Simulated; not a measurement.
# TlSnH3: a trial structure relaxed

The task: take a trial cell of TlSnH3 to zero force and stress.

Computed with an electronic-structure code (DFT PBE, scalar-relativistic, plane waves, PAW, unless a step's input says otherwise).

## (1) The system as given

It takes space group Pm-3m (No. 221, cubic). Conventional cell: a = 4.330 Å, b = 4.330 Å, c = 4.330 Å, α = 90.00°, β = 90.00°, γ = 90.00°. Tl (site symmetry m-3m) is surrounded by 6 H at 2.17 Å. Sn (site symmetry m-3m) is surrounded by 12 H at 3.06 Å. H (site symmetry 4/mmm) has 2 Tl at 2.17 Å and 4 Sn at 3.06 Å as nearest neighbours.

Structure file:

```
Tl Sn H
1.0
     4.33014    0.00000    0.00000
     0.00000    4.33014    0.00000
     0.00000    0.00000    4.33014
Tl Sn H
1 1 3
Direct
  0.50000 0.50000 0.50000
  0.00000 0.00000 0.00000
  0.00000 0.50000 0.50000
  0.50000 0.00000 0.50000
  0.50000 0.50000 0.00000
```

A structure generator made this guess: species swapped into a database cell of NdBRh3 (Pm-3m, No. 221), with Sn on the Nd sites, Tl on the B sites and H on the Rh sites. Lengths come from tabulated atomic sizes and are only a guess.

## (2) Probe: one point on a coarse mesh

Contents of input.yaml:

```yaml
crystal:
  lattice:
    - [4.33014441, 0.0, 0.0]
    - [0.0, 4.33014441, 0.0]
    - [0.0, 0.0, 4.33014441]
  atoms:
    - { symbol: Tl, position: [0.5, 0.5, 0.5] }
    - { symbol: Sn, position: [0.0, 0.0, 0.0] }
    - { symbol: H, position: [0.0, 0.5, 0.5] }
    - { symbol: H, position: [0.5, 0.0, 0.5] }
    - { symbol: H, position: [0.5, 0.5, 0.0] }
basis:
  ecutwfc: 420
kpoints:
  mp_grid: { grid: [4, 4, 4] }
hamiltonian:
  xc: pbe
scf:
  occupations: { method: gaussian, width: 0.1 }
  lower_state_search: "off"
output:
  forces: true
  stress: true
  eigenvalues: true
```

Run with:

```sh
$ dft run input.yaml --threads 1 --pin off --max-ram 2048MiB --backend cpu --events-out ev --progress --plain --runs-dir out
```

Standard output, shortened:

```text
[...]
SCF converged after 7 iterations
Free energy (F): -17512.202723 eV
[...]
E sigma→0 (E₀):  -17512.193701 eV
Entropy (-TS):   -0.018044 eV (-3.609 meV/atom)
Fermi energy:    7.093688 eV
[...]
--- Forces (eV/Å), atoms counted from 1 ---
  atom   1  Tl     0.00000000    -0.00000000     0.00000000
  atom   2  Sn    -0.00000000     0.00000000     0.00000000
  atom   3  H      0.00000000    -0.00000000     0.00000000
  atom   4  H     -0.00000000    -0.00000000     0.00000000
  atom   5  H     -0.00000000     0.00000000     0.00000000
[...]
--- Stress (GPa, compression-positive) ---
       -3.060429       0.000000       0.000000
        0.000000      -3.060429       0.000000
        0.000000       0.000000      -3.060429
  P = ⅓ Tr σ = -3.0604 GPa (-30.604 kbar)
--- Band table (eV; the first three rows and the last of 10) ---
  k-point 0: bands = ["-15.2312", "-15.2312", "-15.2238", "-15.2238", "-15.2238", "-4.7663", "-4.7663", "-4.3526", "-4.3526", "-4.3526", "-3.1595", "1.9487", "5.7275", "5.7275", "6.6870", "6.6870", "6.6870", "11.9778", "12.4411", "12.4411"]
[...]
```

It took 1 s on 1 thread of Intel Xeon Platinum 8488C (Sapphire Rapids), shared host; peak memory 0.38 GiB.

The probe gives pressure -3.1 GPa, largest force 0.00 eV/Å, gap on this mesh none (metal). The relaxation goes to the converged mesh at once.

## (3) Relaxation on the finer mesh

input.yaml, as its differences from that of step 2:

```diff
@@ -14,3 +14,3 @@
 kpoints:
-  mp_grid: { grid: [4, 4, 4] }
+  mp_grid: { grid: [10, 10, 10] }
 hamiltonian:
@@ -19,3 +19,2 @@
   occupations: { method: gaussian, width: 0.1 }
-  lower_state_search: "off"
 output:
@@ -24 +23,6 @@
   eigenvalues: true
+relax:
+  adjacent_minimum: "off"
+  f_tol: 0.01
+  max_steps: 80
+  cell: { stress_tol: 0.05 }
```

Run with:

```sh
$ dft run input.yaml --threads 1 --pin off --max-ram 2048MiB --backend cpu --events-out ev --progress --plain --runs-dir out
```

Standard output:

```text
Warning: RAYON_NUM_THREADS=1 ignored (pool sized by the plan → 1); use --threads N
Engine: dft, x86_64-unknown-linux-gnu
Pseudopotentials: kind: paw
Pseudopotential: Tl, paw, valence charge 13, recommended cutoff 420 eV (normal), Tl.paw
Pseudopotential: Sn, paw, valence charge 14, recommended cutoff 420 eV (normal), Sn.paw
Pseudopotential: H, paw, valence charge 1, recommended cutoff 420 eV (normal), H.paw
Functional definition: PBE
  parameter kappa = 0.804
  parameter beta = 0.06672455060314922
  exchange = pbe_x(kappa = kappa, mu = beta*pi^2/3)
  correlation = pbe_c(beta = beta)
Crystal: 5 atoms, lattice volume = 81.191 Å³
Basis set: ecut = 420 eV, 1575 PW (Γ), exchange–correlation on 60×60×60 points (8 copies of the dense FFT grid, shifted against one another)
Bands: 20, of which v1, the nominal top of the filled ones, is band 15 counted from 1 (14 counted from 0)
Symmetry: 48 space group operations
Space group: Pm-3m (ITA 221), of the structure as read, at distance tolerance 4.3e-5 Å
k-points: 56 of 1000
Non-local potential: Tl, projectors of the file, l = 0: 2, l = 1: 2, l = 2: 2, l = 3: 1
Non-local potential: Sn, projectors of the file, l = 0: 2, l = 1: 2, l = 2: 2, l = 3: 2
Non-local potential: H, projectors of the file, l = 0: 2, l = 1: 1
PAW form: soft (Blöchl's): semilocal exchange-correlation on the pseudo side does not see the compensation charge
PAW one-centre angular grid: Tl, 590 points (default); XC on 64 Gauss nodes
PAW one-centre angular grid: Sn, 590 points (default); XC on 64 Gauss nodes
PAW one-centre angular grid: H, 110 points (default); XC on 64 Gauss nodes
Initial density: superposition of atomic densities (neutral atoms: chi_scale 0, normalization atom), corrected by the library's trained network
Initial wavefunctions: pseudopotential atomic-orbital guess
Functional: x = pbe(κ = 0.804, μ = 0.2195149727645171), c = pbe(β = 0.06672455060314922)
SCF iter   1: F=—  HF=-17512.267951 eV  |F-HF|=—  |Δ(HF+E_count)|=         —  Δρ=4.69e-3  dr2=3.45e-2  ethr=1.77e-3  ⟨swp⟩=6.0  Hψ=5785  notcnv=0
preconditioner: auto → Kerker (q_TF=auto, 2.311 Å⁻¹)  [metal: Δε(μ)=0.017 eV  Ē_g=15.628 eV  σ=0.100 eV  W_gap=0.10  n_scr=18 (ndim 8)  ℏωp=22.6 eV  f_vac=0.000  D(μ)=2.39/eV (n_scr^D=18)]
SCF iter   2: F=—  HF=-17512.260984 eV  |F-HF|=—  |Δ(HF+E_count)|=   6.97e-3  Δρ=2.42e-3  dr2=1.08e-2  ethr=1.15e-4  ⟨swp⟩=1.0  Hψ=1570  notcnv=0
SCF iter   3: F=—  HF=-17512.259073 eV  |F-HF|=—  |Δ(HF+E_count)|=   1.91e-3  Δρ=6.86e-4  dr2=6.69e-4  ethr=3.59e-5  ⟨swp⟩=2.2  Hψ=1674  notcnv=0  defer=1
SCF iter   4: F=—  HF=-17512.259027 eV  |F-HF|=—  |Δ(HF+E_count)|=   4.57e-5  Δρ=2.44e-4  dr2=7.77e-5  ethr=2.23e-6  ⟨swp⟩=2.3  Hψ=1840  notcnv=0  defer=1
SCF iter   5: F=—  HF=-17512.259049 eV  |F-HF|=—  |Δ(HF+E_count)|=   2.16e-5  Δρ=6.04e-5  dr2=2.98e-6  ethr=2.59e-7  ⟨swp⟩=2.0  Hψ=1367  notcnv=0  defer=1
SCF iter   6: F=—  HF=-17512.259050 eV  |F-HF|=—  |Δ(HF+E_count)|=   1.30e-6  Δρ=1.48e-5  dr2=2.23e-7  ethr=9.93e-9  ⟨swp⟩=2.0  Hψ=1937  notcnv=0  defer=1
SCF iter   7: F=-17512.259050 eV  HF=-17512.259050 eV  |F-HF|=3.98e-9  |Δ(HF+E_count)|=   1.64e-7  Δρ=4.45e-6  dr2=9.92e-9  ethr=3.33e-10  ⟨swp⟩=7.7  Hψ=5180  notcnv=0
SCF 1 converged in 7 iterations: F = -17512.259050 eV  dr2 = 9.92e-9
relax step   1: F+E_penalty+E_count = -17512.25905012 eV  Δ(F+E_penalty+E_count) = +0.000e0 eV  max|allowed force component| = 2.518e-29 eV/Å  Δτ_max = 0.0000 Å  P = -2.653 GPa  Ω = 81.191 Å³  (7 SCF iters, dr2 threshold 1.00e-7 eV, accepted)
Crystal: 5 atoms, lattice volume = 73.675 Å³
Basis set: ecut = 420 eV, 1419 PW (Γ), exchange–correlation on 60×60×60 points (8 copies of the dense FFT grid, shifted against one another)
Initial density: handed on by an earlier stage of this run
Initial wavefunctions: those handed on with the density
iter 1 solved again at ethr=3.42e-5 eV; its pass at ethr=3.10e-3 eV (dr2=1.03e-2 eV) is discarded
SCF iter   1: F=—  HF=-17512.316878 eV  |F-HF|=—  |Δ(HF+E_count)|=         —  Δρ=3.59e-3  dr2=1.01e-2  ethr=3.42e-5  ⟨swp⟩=1.8  Hψ=6947  notcnv=0
preconditioner: auto → Kerker (q_TF=auto, 2.349 Å⁻¹)  [metal: Δε(μ)=0.014 eV  Ē_g=15.925 eV  σ=0.100 eV  W_gap=0.08  n_scr=18 (ndim 8)  ℏωp=23.7 eV  f_vac=0.000  D(μ)=2.31/eV (n_scr^D=18)]
SCF iter   2: F=—  HF=-17512.314138 eV  |F-HF|=—  |Δ(HF+E_count)|=   2.74e-3  Δρ=1.81e-3  dr2=2.64e-3  ethr=3.38e-5  ⟨swp⟩=1.1  Hψ=1123  notcnv=0
SCF iter   3: F=—  HF=-17512.313328 eV  |F-HF|=—  |Δ(HF+E_count)|=   8.10e-4  Δρ=2.68e-4  dr2=3.47e-5  ethr=8.81e-6  ⟨swp⟩=2.2  Hψ=1460  notcnv=0
SCF iter   4: F=—  HF=-17512.313338 eV  |F-HF|=—  |Δ(HF+E_count)|=   1.02e-5  Δρ=6.33e-5  dr2=2.04e-6  ethr=1.16e-7  ⟨swp⟩=2.0  Hψ=1563  notcnv=0
SCF iter   5: F=-17512.313339 eV  HF=-17512.313339 eV  |F-HF|=9.36e-8  |Δ(HF+E_count)|=   1.58e-6  Δρ=1.19e-5  dr2=1.01e-7  ethr=1.67e-9  ⟨swp⟩=7.0  Hψ=5354  notcnv=0
SCF 2 converged in 5 iterations: F = -17512.313339 eV  dr2 = 1.01e-7
relax step   2: F+E_penalty+E_count = -17512.31333945 eV  Δ(F+E_penalty+E_count) = -5.429e-2 eV  max|allowed force component| = 5.723e-29 eV/Å  Δτ_max = 0.0000 Å  P = +0.874 GPa  Ω = 73.675 Å³  energy of the carried Pulay correction = +4.427e-3 eV  (5 SCF iters, dr2 threshold 5.00e-7 eV, accepted)
Crystal: 5 atoms, lattice volume = 75.404 Å³
iter 1 solved again at ethr=2.33e-6 eV; its pass at ethr=3.10e-3 eV (dr2=6.98e-4 eV) is discarded
SCF iter   1: F=—  HF=-17512.316442 eV  |F-HF|=—  |Δ(HF+E_count)|=         —  Δρ=9.22e-4  dr2=6.96e-4  ethr=2.33e-6  ⟨swp⟩=2.0  Hψ=6903  notcnv=0
preconditioner: auto → Kerker (q_TF=auto, 2.340 Å⁻¹)  [metal: Δε(μ)=0.021 eV  Ē_g=15.904 eV  σ=0.100 eV  W_gap=0.12  n_scr=18 (ndim 8)  ℏωp=23.4 eV  f_vac=0.000  D(μ)=2.20/eV (n_scr^D=18)]
SCF iter   2: F=—  HF=-17512.316254 eV  |F-HF|=—  |Δ(HF+E_count)|=   1.88e-4  Δρ=4.67e-4  dr2=1.85e-4  ethr=2.32e-6  ⟨swp⟩=1.0  Hψ=1122  notcnv=0
SCF iter   3: F=—  HF=-17512.316185 eV  |F-HF|=—  |Δ(HF+E_count)|=   6.91e-5  Δρ=6.82e-5  dr2=2.53e-6  ethr=6.17e-7  ⟨swp⟩=2.1  Hψ=1467  notcnv=0
SCF iter   4: F=-17512.316185 eV  HF=-17512.316185 eV  |F-HF|=1.09e-9  |Δ(HF+E_count)|=   6.05e-7  Δρ=1.27e-5  dr2=1.26e-7  ethr=1.67e-9  ⟨swp⟩=6.9  Hψ=5169  notcnv=0
SCF 3 converged in 4 iterations: F = -17512.316185 eV  dr2 = 1.26e-7
relax step   3: F+E_penalty+E_count = -17512.31618517 eV  Δ(F+E_penalty+E_count) = -2.846e-3 eV  max|allowed force component| = 1.183e-29 eV/Å  Δτ_max = 0.0000 Å  P = -0.128 GPa  Ω = 75.404 Å³  energy of the carried Pulay correction = +3.371e-3 eV  (4 SCF iters, dr2 threshold 5.00e-7 eV, accepted)
Crystal: 5 atoms, lattice volume = 75.178 Å³
iter 1 solved again at ethr=2.93e-8 eV; its pass at ethr=3.10e-3 eV (dr2=8.79e-6 eV) is discarded
SCF iter   1: F=—  HF=-17512.316428 eV  |F-HF|=—  |Δ(HF+E_count)|=         —  Δρ=1.17e-4  dr2=1.06e-5  ethr=2.93e-8  ⟨swp⟩=3.0  Hψ=6675  notcnv=0
preconditioner: auto → Kerker (q_TF=auto, 2.341 Å⁻¹)  [metal: Δε(μ)=0.020 eV  Ē_g=15.900 eV  σ=0.100 eV  W_gap=0.11  n_scr=18 (ndim 8)  ℏωp=23.5 eV  f_vac=0.000  D(μ)=2.22/eV (n_scr^D=18)]
SCF iter   2: F=—  HF=-17512.316418 eV  |F-HF|=—  |Δ(HF+E_count)|=   1.03e-5  Δρ=5.70e-5  dr2=2.54e-6  ethr=2.93e-8  ⟨swp⟩=2.0  Hψ=1528  notcnv=0
SCF iter   3: F=-17512.316417 eV  HF=-17512.316417 eV  |F-HF|=8.57e-9  |Δ(HF+E_count)|=   8.10e-7  Δρ=7.98e-6  dr2=3.81e-8  ethr=1.38e-10  ⟨swp⟩=5.0  Hψ=5652  notcnv=0
SCF 4 converged in 3 iterations: F = -17512.316417 eV  dr2 = 3.81e-8
relax step   4: F+E_penalty+E_count = -17512.31641684 eV  Δ(F+E_penalty+E_count) = -2.317e-4 eV  max|allowed force component| = 2.243e-29 eV/Å  Δτ_max = 0.0000 Å  P = -0.005 GPa  Ω = 75.178 Å³  energy of the carried Pulay correction = +3.508e-3 eV  (3 SCF iters, dr2 threshold 4.13e-8 eV, accepted)
Initial wavefunctions: pseudopotential atomic-orbital guess (no wavefunctions were taken with the density)
iter 1 solved again at ethr=9.35e-8 eV; its pass at ethr=3.10e-3 eV (dr2=2.81e-5 eV) is discarded
SCF iter   1: F=—  HF=-17512.313331 eV  |F-HF|=—  |Δ(HF+E_count)|=         —  Δρ=1.62e-4  dr2=2.71e-6  ethr=9.35e-8  ⟨swp⟩=3.3  Hψ=8887  notcnv=0
preconditioner: auto → Kerker (q_TF=auto, 2.341 Å⁻¹)  [metal: Δε(μ)=0.020 eV  Ē_g=15.902 eV  σ=0.100 eV  W_gap=0.11  n_scr=18 (ndim 8)  ℏωp=23.5 eV  f_vac=0.000  D(μ)=2.22/eV (n_scr^D=18)]
SCF iter   2: F=—  HF=-17512.313333 eV  |F-HF|=—  |Δ(HF+E_count)|=   2.35e-6  Δρ=8.49e-5  dr2=6.83e-7  ethr=9.04e-9  ⟨swp⟩=3.0  Hψ=1823  notcnv=0
SCF iter   3: F=—  HF=-17512.313336 eV  |F-HF|=—  |Δ(HF+E_count)|=   3.61e-6  Δρ=8.87e-6  dr2=1.44e-8  ethr=2.28e-9  ⟨swp⟩=2.0  Hψ=1690  notcnv=0
SCF iter   4: F=—  HF=-17512.313337 eV  |F-HF|=—  |Δ(HF+E_count)|=   3.85e-8  Δρ=5.53e-7  dr2=3.26e-10  ethr=4.79e-11  ⟨swp⟩=2.9  Hψ=1967  notcnv=0
SCF iter   5: F=-17512.313337 eV  HF=-17512.313337 eV  |F-HF|=0.00e0  |Δ(HF+E_count)|=  3.64e-11  Δρ=2.07e-7  dr2=2.43e-11  ethr=1.00e-12  ⟨swp⟩=5.4  Hψ=4377  notcnv=0
SCF 5 converged in 5 iterations: F = -17512.313337 eV  dr2 = 2.43e-11
relax step   5: F+E_penalty+E_count = -17512.31333654 eV  Δ(F+E_penalty+E_count) = +3.080e-3 eV  max|allowed force component| = 5.820e-30 eV/Å  Δτ_max = 0.0000 Å  P = -0.029 GPa  Ω = 75.178 Å³  stress off target by 2.92e-2 GPa  SCF on the basis re-selected at this cell (its energy is not comparable with the rows above)  (5 SCF iters)
basis re-selected at this cell: Δ(F+E_penalty+E_count) = +3.080e-3 eV, ΔP = -0.024 GPa vs the last step (what re-selecting the basis moved, of the pressure what is left beyond the Pulay correction that the steps carried, after the strain that the cell walked since its last selection, with what the two solves' SCF thresholds leave and, on support functions, any second-order correction that the steps lacked; it is no measure of the basis error at this ecutwfc). This SCF's stress stands 2.92e-2 GPa from its target on what of the cell is left free (relax.cell.stress_tol is 5.00e-2 GPa) and its largest allowed force component is 5.82e-30 eV/Å (relax.f_tol is 1.00e-2 eV/Å): within both
SCF converged after 5 iterations
Free energy (F): -17512.313337 eV
Harris-Foulkes:  -17512.313337 eV  (|F-HF|=0.00e0)
Internal energy: -17512.302250 eV  (E = F + TS)
E sigma→0 (E₀):  -17512.307793 eV
Entropy (-TS):   -0.011087 eV (-2.217 meV/atom)
Fermi energy:    7.989143 eV
--- Per-component energies (eV) ---
  E_band       = -147.050215
  E_kinetic    = 556.744616
  E_local      = -1979.880188  (includes V_loc(G=0)·N_el)
  E_nonlocal   = 287.824429
  E_hartree    = 942.651540
  E_xc         = -637.796143
  E_vxc        = -269.721593  (∫ρ·V_xc dr)
  E_paw        = -14300.482017  (= ΣΔE_a)
  E_vpaw       = -627.317540  (= ΣTr[D̂ρ^β])
  E_aug_tail   = -0.003103  (compensation charges beyond the density's cutoff)
  E_ewald      = -2381.361383
  E_smearing   = -0.011087  (= −TS)
  E_closure    = 0.000000  (closes the sum)
  Σ components = -17512.313337   (vs F -17512.313337, Δ=0.00e0)
--- Forces (eV/Å), atoms counted from 1 ---
  atom   1  Tl     0.00000000    -0.00000000    -0.00000000
  atom   2  Sn     0.00000000    -0.00000000    -0.00000000
  atom   3  H     -0.00000000    -0.00000000     0.00000000
  atom   4  H     -0.00000000    -0.00000000    -0.00000000
  atom   5  H     -0.00000000    -0.00000000    -0.00000000
  max |Σ_I F_I| component: 9.10e-30 eV/Å
--- Stress (GPa, compression-positive) ---
       -0.029247      -0.000000       0.000000
       -0.000000      -0.029247      -0.000000
        0.000000      -0.000000      -0.029247
  P = ⅓ Tr σ = -0.0292 GPa (-0.292 kbar)
--- Band table (eV; the first three rows and the last of 56) ---
  k-point 0: bands = ["-14.3925", "-14.3925", "-14.3809", "-14.3809", "-14.3809", "-3.9197", "-3.9197", "-3.3863", "-3.3863", "-3.3863", "-2.7870", "3.0059", "6.6692", "6.6692", "7.4745", "7.4745", "7.4745", "13.6866", "13.8000", "13.8000"]
  k-point 1: bands = ["-14.3924", "-14.3912", "-14.3813", "-14.3813", "-14.3809", "-3.9189", "-3.8950", "-3.3909", "-3.3909", "-3.3861", "-2.7009", "2.8332", "5.8811", "6.6924", "7.5717", "7.5717", "8.4344", "12.4228", "13.5341", "13.5341"]
  k-point 2: bands = ["-14.3922", "-14.3878", "-14.3822", "-14.3822", "-14.3808", "-3.9167", "-3.8333", "-3.4031", "-3.4031", "-3.3856", "-2.4371", "2.2644", "5.2127", "6.7562", "7.8586", "7.8586", "9.4373", "11.4639", "12.8165", "12.8165"]
  k-point 55: bands = ["-14.3892", "-14.3892", "-14.3892", "-14.3712", "-14.3712", "-3.4924", "-3.4924", "-3.4924", "-3.4297", "-3.4297", "1.6383", "2.6417", "3.1984", "3.1984", "3.1984", "6.6680", "6.6680", "6.6680", "17.4982", "17.4982"]
--- Relaxed structure (4 steps of the walk, 4 accepted, 1 SCFs on fresh bases) ---
  F+E_penalty+E_count = -17512.31333654 eV   max|allowed force component| = 5.820e-30 eV/Å   (the final SCF, on the basis selected at the relaxed cell)
  cell:  # Å, volume = 75.1778 Å³
    - [4.220493097929249, -1.0271626370065257e-33, -1.5407439555097887e-33]
    - [-1.0271626370065257e-33, 4.220493097929249, 6.419766481290786e-35]
    - [-1.7975346147614202e-33, 6.419766481290786e-35, 4.220493097929249]
  atoms:
    - { symbol: Tl, position: [0.5, 0.5, 0.5] }
    - { symbol: Sn, position: [1.0933995108775137e-34, -3.817632190542526e-35, -1.8532195100354155e-36] }
    - { symbol: H, position: [-9.266097550436114e-36, 0.5, 0.5] }
    - { symbol: H, position: [0.5, 6.300946333915215e-36, 0.5] }
    - { symbol: H, position: [0.5, 0.5, 1.8532195099624454e-36] }
```

Run time: 17 s. Hardware: 1 thread of Intel Xeon Platinum 8488C (Sapphire Rapids), shared host; peak memory 0.47 GiB.

Step by step:

```csv
step,E - E(step 1) (eV/cell),largest force component (eV/Å),pressure (GPa),volume (Å³)
1,0.0000,0.0000,-2.65,81.19
2,-0.0543,0.0000,0.87,73.67
3,-0.0571,0.0000,-0.13,75.40
4,-0.0574,0.0000,-0.01,75.18
5,-0.0543,0.0000,-0.03,75.18
```

Step 1 is the start. Step 5 repeats the geometry before it on a plane-wave basis chosen anew for that cell, so its energy need not be comparable with the rows above.

|  | before | after | change |
| --- | --- | --- | --- |
| a (Å) | 4.330 | 4.220 | -2.5 % |
| b (Å) | 4.330 | 4.220 | -2.5 % |
| c (Å) | 4.330 | 4.220 | -2.5 % |
| volume (Å³/atom) | 16.24 | 15.04 | -7.4 % |
| shortest distance (Å) | 2.165 | 2.110 | -2.5 % |
| space group (0.01 Å) | Pm-3m | Pm-3m | same |

Forces and stress were held to the start's 48 operations: a distortion of lower symmetry was not tested.

## (4) The same system, input altered

Contents of input.yaml:

```yaml
crystal:
  lattice:
    - [4.2204930979, 0.0, 0.0]
    - [0.0, 4.2204930979, 0.0]
    - [0.0, 0.0, 4.2204930979]
  atoms:
    - { symbol: Tl, position: [0.5, 0.5, 0.5] }
    - { symbol: Sn, position: [0.0, 0.0, 0.0] }
    - { symbol: H, position: [0.0, 0.5, 0.5] }
    - { symbol: H, position: [0.5, 0.0, 0.5] }
    - { symbol: H, position: [0.5, 0.5, 0.0] }
basis:
  ecutwfc: 420
kpoints:
  mp_grid: { grid: [10, 10, 10] }
hamiltonian:
  xc: pbe
scf:
  occupations: { method: gaussian, width: 0.1 }
  max_iter: 100
output:
  forces: true
  eigenvalues: true
  stress: true
magnetization:
  spin_polarized: true
  initial_magnetization: 40
```

Run with:

```sh
$ dft run input.yaml --threads 1 --pin off --max-ram 2048MiB --backend cpu --events-out ev --progress --plain --runs-dir out
```

Standard output, shortened:

```text
Warning: RAYON_NUM_THREADS=1 ignored (pool sized by the plan → 1); use --threads N
[...]
Pseudopotentials: kind: paw
Pseudopotential: Tl, paw, valence charge 13, recommended cutoff 420 eV (normal), Tl.paw
Pseudopotential: Sn, paw, valence charge 14, recommended cutoff 420 eV (normal), Sn.paw
Pseudopotential: H, paw, valence charge 1, recommended cutoff 420 eV (normal), H.paw
Functional definition: PBE
[...]
Crystal: 5 atoms, lattice volume = 75.178 Å³
Basis set: ecut = 420 eV, 1419 PW (Γ), exchange–correlation on 60×60×60 points (8 copies of the dense FFT grid, shifted against one another)
Bands: 42, of which v1, the nominal top of the filled ones, is band 15 counted from 1 (14 counted from 0)
Symmetry: 48 space group operations
Space group: Pm-3m (ITA 221), of the structure as read, at distance tolerance 4.2e-5 Å
Magnetic group: BNS 221.92 (UNI 1594), of the structure as read, at distance tolerance 4.2e-5 Å
k-points: 56 of 1000
[...]
Starting moments: Σ|m| = 40 μB on 5 of 5 sites
[...]
WARN: the starting moments were not kept: the SCF closed with an absolute magnetisation of 1.5e-5 μB, where they sum to 40 μB in size (5 sites). That is at most 0.1 of that sum. Measured as dr2_m measures the in/out step, that magnetisation stands 1.2e-11 eV from none, at or under the [...]
Magnetization: 0.0000 μB (15.0000 up, 15.0000 down)
Absolute magnetization: 0.0000 μB (∫|ρ↑−ρ↓|, with the PAW one-centre terms)
Spin contamination: 0.0000 ħ² per cell (⟨S²⟩ above its minimum at these occupations)
Per-site moments (μB) at R_I (Å): [(4.0731514141378086e-7, 0.8704767014418751), (4.844578390889017e-6, 1.2310399569088952), (4.579975673251121e-7, 0.8704767014418751), (4.5799756705234924e-7, 0.8704767014418751), (4.579975674039015e-7, 0.8704767014418751)]
Free energy (F): -17512.313337 eV
[...]
E sigma→0 (E₀):  -17512.307793 eV
Entropy (-TS):   -0.011087 eV (-2.217 meV/atom)
Fermi energy:    7.989140 eV
[...]
--- Forces (eV/Å), atoms counted from 1 ---
  atom   1  Tl     0.00000000    -0.00000000    -0.00000000
  atom   2  Sn    -0.00000000     0.00000000    -0.00000000
  atom   3  H      0.00000000     0.00000000     0.00000000
  atom   4  H     -0.00000000     0.00000000     0.00000000
  atom   5  H      0.00000000     0.00000000    -0.00000000
[...]
--- Stress (GPa, compression-positive) ---
       -0.029259       0.000000       0.000000
        0.000000      -0.029259       0.000000
        0.000000       0.000000      -0.029259
  P = ⅓ Tr σ = -0.0293 GPa (-0.293 kbar)
--- Band table (eV; the first three rows and the last of 112) ---
[...]
```

It took 17 s on 1 thread of Intel Xeon Platinum 8488C (Sapphire Rapids), shared host; peak memory 0.56 GiB.

## (5) A look at that input

This run ends as converged, with warnings (seeded moment not kept). Its log warns: «the starting moments were not kept: the SCF closed with an absolute magnetisation of 1.5e-5 μB, where they sum to 40 μB in size (5 sites) ...»

Look at the input: magnetization.spin_polarized is true; magnetization.initial_magnetization is 40. What could go wrong: unrealistic starting moment. The run ends with a total moment of 0.00 μB. No harm here: the energy lies within 1 meV an atom of the sound run's.

To undo it: delete magnetization.spin_polarized and magnetization.initial_magnetization (the default then holds).

```
    run     ending  energy change  pressure (GPa)  gap (eV)  force (eV/Å)  cycles  time
 step 3  converged              0             0.0      0.00          0.00       -  17 s
altered  converged   0.0 meV/atom             0.0      0.00          0.00      17  17 s
```

With the changed spin polarisation the energy stays within 0.5 meV/atom: no moment survives, so both runs end on the same non-magnetic state.

(Continued in part 2 of 2.)
